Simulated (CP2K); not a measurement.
# CH2F3Si− (SMILES FC(F)(F)[SiH2-]) at PM6

What is the energy difference between two shapes of CH2F3Si− at PM6? 

The calculation is run with CP2K 2026.2.

3 further runs of the same task are left out: 1 that didn't finish, 2 set aside as unsound or not needed.

## (1) The molecule

The species is CH2F3Si− (7 atoms), meant as a singlet with charge -1. SMILES: `FC(F)(F)[SiH2-]`. Geometry: relaxed at GFN2-xTB.

Bond lengths: F1–C2 1.371 Å, C2–F3 1.370 Å, C2–F4 1.384 Å, C2–Si5 1.939 Å, Si5–H6 1.478 Å, Si5–H7 1.479 Å. Angles: F1–C2–F3 103.8°, F1–C2–F4 103.1°, F1–C2–Si5 113.1°, F3–C2–F4 103.1°, F3–C2–Si5 113.2°, F4–C2–Si5 118.9°, C2–Si5–H6 96.9°, C2–Si5–H7 96.9°, H6–Si5–H7 101.8°.

## (2) Energy and gradient at PM6

Contents of molecule.xyz:

```xyz
7

F     -0.076110    -0.836590     1.625890
C      0.211320    -0.564140     0.313850
F      0.187870    -1.794510    -0.287750
F      1.560150    -0.256110     0.346720
Si    -1.019360     0.701880    -0.487250
H     -0.560900     1.891460     0.260200
H     -0.302970     0.858000    -1.771660
```

Contents of molecule.inp:

```
&FORCE_EVAL
  METHOD Quickstep
  &DFT
    CHARGE -1
    &QS
      METHOD PM6
      EPS_DEFAULT 1.0E-10
      &SE
        &COULOMB
          CUTOFF [angstrom] 50
          RC_RANGE [angstrom] 0
        &END COULOMB
        &EXCHANGE
          CUTOFF [angstrom] 50
          RC_RANGE [angstrom] 0
        &END EXCHANGE
      &END SE
    &END QS
    &POISSON
      PERIODIC NONE
      POISSON_SOLVER ANALYTIC
    &END POISSON
    &SCF
      SCF_GUESS ATOMIC
      EPS_SCF 1.0E-06
      MAX_SCF 80
      ADDED_MOS 8
      &DIAGONALIZATION
        ALGORITHM STANDARD
      &END DIAGONALIZATION
      &MIXING
        METHOD DIRECT_P_MIXING
        ALPHA 0.4
      &END MIXING
    &END SCF
    &PRINT
      &MOMENTS
        PERIODIC F
        REFERENCE COM
        MAX_MOMENT 1
      &END MOMENTS
      &MO ON
        ENERGIES T
        OCCUPATION_NUMBERS T
        NDIGITS 6
        &EACH
          QS_SCF 0
        &END EACH
        ADD_LAST NUMERIC
      &END MO
      &HIRSHFELD OFF
      &END HIRSHFELD
    &END PRINT
  &END DFT
  &SUBSYS
    &CELL
      ABC 12.6 13.7 13.4
      PERIODIC NONE
    &END CELL
    &TOPOLOGY
      COORD_FILE_NAME molecule.xyz
      COORD_FILE_FORMAT XYZ
      &CENTER_COORDINATES
      &END CENTER_COORDINATES
    &END TOPOLOGY
  &END SUBSYS
  &PRINT
    &FORCES ON
    &END FORCES
  &END PRINT
&END FORCE_EVAL

&GLOBAL
  PROJECT molecule
  RUN_TYPE ENERGY_FORCE
  PRINT_LEVEL MEDIUM
&END GLOBAL
```

Started as:

```console
$ OMP_NUM_THREADS=1 cp2k.psmp -i molecule.inp -o molecule.out
```

Output:

```text
CP2K| version string:                                       CP2K version 2026.2
[...]
 GLOBAL| Method name                                                        CP2K
[...]
 GLOBAL| Run type                                                   ENERGY_FORCE
[...]
                             - Atoms:                                          7
[...]
                             - Spherical basis functions:                     27
[...]
 Number of electrons:                                                         32
[...]
     1 P_Mix/Diag. 0.40E+00    0.0     0.75617100       -55.9397574622 -5.59E+01
[...]
    20 DIIS/Diag.  0.21E-06    0.0     0.00000037       -60.1765021042 -6.85E-12
  *** SCF run converged in    20 steps ***
  Core-core repulsion energy [eV]:                           2283.63144487224281
  Core Hamiltonian energy [eV]:                             -2751.39921638505439
  Two-electron integral energy [eV]:                        -2339.43625277958654
  Electronic energy [eV]:                                   -3921.11734277484766
  Total energy [eV]:                                        -1637.48589790260462
  Atomic reference energy [eV]:                              1629.68339792513598
  Heat of formation [kcal/mol]:                              -179.92993819462419
[...]
 SE_DIPOLE| Moment [Debye]         -3.42976392       1.50404910      -1.19817808
 SE_DIPOLE| Derivative [a.u.]       0.00000000       0.00000000       0.00000000
 ENERGY| Total FORCE_EVAL ( QS ) energy [hartree]            -60.176502104213441
 FORCES| Atomic forces [hartree/bohr]
 FORCES|   Atom     x               y               z               |f|
 FORCES|      1  1.29894823E-02 -4.52530481E-03 -1.56987569E-02   2.08723742E-02
 FORCES|      2  1.67611864E-02 -1.29349222E-02  9.22241701E-03   2.30933444E-02
 FORCES|      3  8.72500362E-03  1.07047999E-02  1.52277702E-02   2.05573202E-02
 FORCES|      4 -2.01942791E-02 -1.46566937E-02  4.46664741E-03   2.53491324E-02
 FORCES|      5 -3.14117159E-02  3.79794656E-03 -6.24303191E-03   3.22505154E-02
 FORCES|      6  4.97992803E-03  1.54694241E-02  9.38747580E-03   1.87677241E-02
 FORCES|      7  8.15039463E-03  2.14475017E-03 -1.63625216E-02   1.84054611E-02
 FORCES| Sum    -6.66133815E-16  3.33066907E-16  7.97972799E-16
 FORCES| Total atomic force                                       1.09152573E-15
[...]
```

Run time: 0.47 s. Hardware: 1 thread of Arm Neoverse N1, shared host; peak memory 0.14 GiB.

## (3) The distorted shape at the same level

Contents of molecule.xyz:

```xyz
7

F     -0.059006    -0.829029     1.605655
C      0.209724    -0.583212     0.325703
F      0.196425    -1.801707    -0.248572
F      1.587096    -0.281455     0.355486
Si    -1.023511     0.715660    -0.479299
H     -0.565694     1.863828     0.268100
H     -0.286617     0.876189    -1.785701
```

Contents of gas.inp:

```
&FORCE_EVAL
    METHOD QUICKSTEP
    &DFT
        CHARGE -1
        MULTIPLICITY 1
        &QS
            METHOD PM6
            EPS_DEFAULT 1.0E-10
            &SE
                &COULOMB
                    CUTOFF [angstrom] 50
                    RC_RANGE [angstrom] 0
                &END
                &EXCHANGE
                    CUTOFF [angstrom] 50
                    RC_RANGE [angstrom] 0
                &END
            &END
        &END
        # no periodic images
        &POISSON
            PERIODIC NONE
            POISSON_SOLVER ANALYTIC
        &END
        # self-consistent field
        &SCF
            SCF_GUESS ATOMIC
            EPS_SCF 1.0E-06
            MAX_SCF 80
            ADDED_MOS 8
            &DIAGONALIZATION
                ALGORITHM STANDARD
            &END
            &MIXING
                METHOD DIRECT_P_MIXING
                ALPHA 0.4
            &END
        &END
        &PRINT
            &MOMENTS
                PERIODIC F
                REFERENCE COM
                MAX_MOMENT 1
            &END
            &MO ON
                ENERGIES T
                OCCUPATION_NUMBERS T
                NDIGITS 6
                &EACH
                    QS_SCF 0
                &END
                ADD_LAST NUMERIC
            &END
            &HIRSHFELD OFF
            &END
        &END
    &END
    &SUBSYS
        &CELL
            ABC [angstrom] 12.6 13.7 13.4
            PERIODIC NONE
        &END
        &TOPOLOGY
            COORD_FILE_NAME molecule.xyz
            COORD_FILE_FORMAT XYZ
            &CENTER_COORDINATES
            &END
        &END
    &END
    # extra output
    &PRINT
        &FORCES ON
        &END
    &END
&END

&GLOBAL
    PROJECT_NAME gas
    RUN_TYPE ENERGY_FORCE
    PRINT_LEVEL MEDIUM
&END
```

Started as:

```console
$ OMP_NUM_THREADS=1 cp2k.psmp -i gas.inp > gas.out 2>&1
```

Output:

```text
CP2K| version string:                                       CP2K version 2026.2
[...]
 GLOBAL| Method name                                                        CP2K
[...]
 GLOBAL| Run type                                                   ENERGY_FORCE
[...]
                             - Atoms:                                          7
[...]
                             - Spherical basis functions:                     27
[...]
 Number of electrons:                                                         32
[...]
     1 P_Mix/Diag. 0.40E+00    0.0     0.75816147       -55.9166003379 -5.59E+01
[...]
    20 DIIS/Diag.  0.18E-06    0.0     0.00000038       -60.1765631104 -5.97E-12
  *** SCF run converged in    20 steps ***
  Core-core repulsion energy [eV]:                           2293.08030678928708
  Core Hamiltonian energy [eV]:                             -2752.18185128144660
  Two-electron integral energy [eV]:                        -2356.77202694870539
  Electronic energy [eV]:                                   -3930.56786475579929
  Total energy [eV]:                                        -1637.48755796651221
  Atomic reference energy [eV]:                              1629.68339792513598
  Heat of formation [kcal/mol]:                              -179.96822018080059
[...]
 SE_DIPOLE| Moment [Debye]         -3.20829382       1.60630750      -1.27407450
 SE_DIPOLE| Derivative [a.u.]       0.00000000       0.00000000       0.00000000
 ENERGY| Total FORCE_EVAL ( QS ) energy [hartree]            -60.176563110442210
 FORCES| Atomic forces [hartree/bohr]
 FORCES|   Atom     x               y               z               |f|
 FORCES|      1  5.24812900E-03 -8.62189713E-03  1.63677994E-02   1.92297901E-02
 FORCES|      2  2.93954428E-02  1.12836433E-02 -1.22315224E-02   3.37790290E-02
 FORCES|      3  7.47860565E-03 -5.08447758E-03  3.63716249E-03   9.74732813E-03
 FORCES|      4 -2.98378947E-02 -1.40067252E-02  2.67198968E-03   3.30700445E-02
 FORCES|      5 -2.43931034E-02 -8.91866125E-03 -1.68643166E-02   3.09672599E-02
 FORCES|      6  8.32544668E-03  2.40274893E-02  1.48436169E-02   2.94442909E-02
 FORCES|      7  3.78337406E-03  1.32062862E-03 -8.42472942E-03   9.32920388E-03
 FORCES| Sum     1.11022302E-15 -2.77555756E-16 -2.67147415E-16
 FORCES| Total atomic force                                       1.17515961E-15
[...]
```

Wall time 0.47 s (1 thread of Arm Neoverse N1, shared host); peak memory 0.14 GiB.

## (4) Results

At PM6:

| quantity | value |
| --- | --- |
| first shape: total energy | -60.17650 Eh |
| first shape: HOMO energy | -3.00 eV |
| first shape: LUMO energy | 3.73 eV |
| first shape: HOMO–LUMO gap | 6.73 eV |
| first shape: heat of formation at this unrelaxed shape | -179.9 kcal/mol |
| first shape: largest force on an atom | 1.658 eV/Å |
| distorted shape: total energy | -60.17656 Eh |
| distorted shape: HOMO energy | -3.03 eV |
| distorted shape: LUMO energy | 3.70 eV |
| distorted shape: HOMO–LUMO gap | 6.73 eV |
| distorted shape: heat of formation at this unrelaxed shape | -180.0 kcal/mol |
| distorted shape: largest force on an atom | 1.737 eV/Å |
| energy change with the atoms displaced | -0.002 eV |

**Reading.** With the atoms displaced the energy falls by 0.00 eV (0.2 kJ/mol). The first shape isn't relaxed at this level, so the change isn't measured from a minimum. The largest force (first shape) is 1.66 eV/Å: the shape isn't a stationary point for this species at this level.
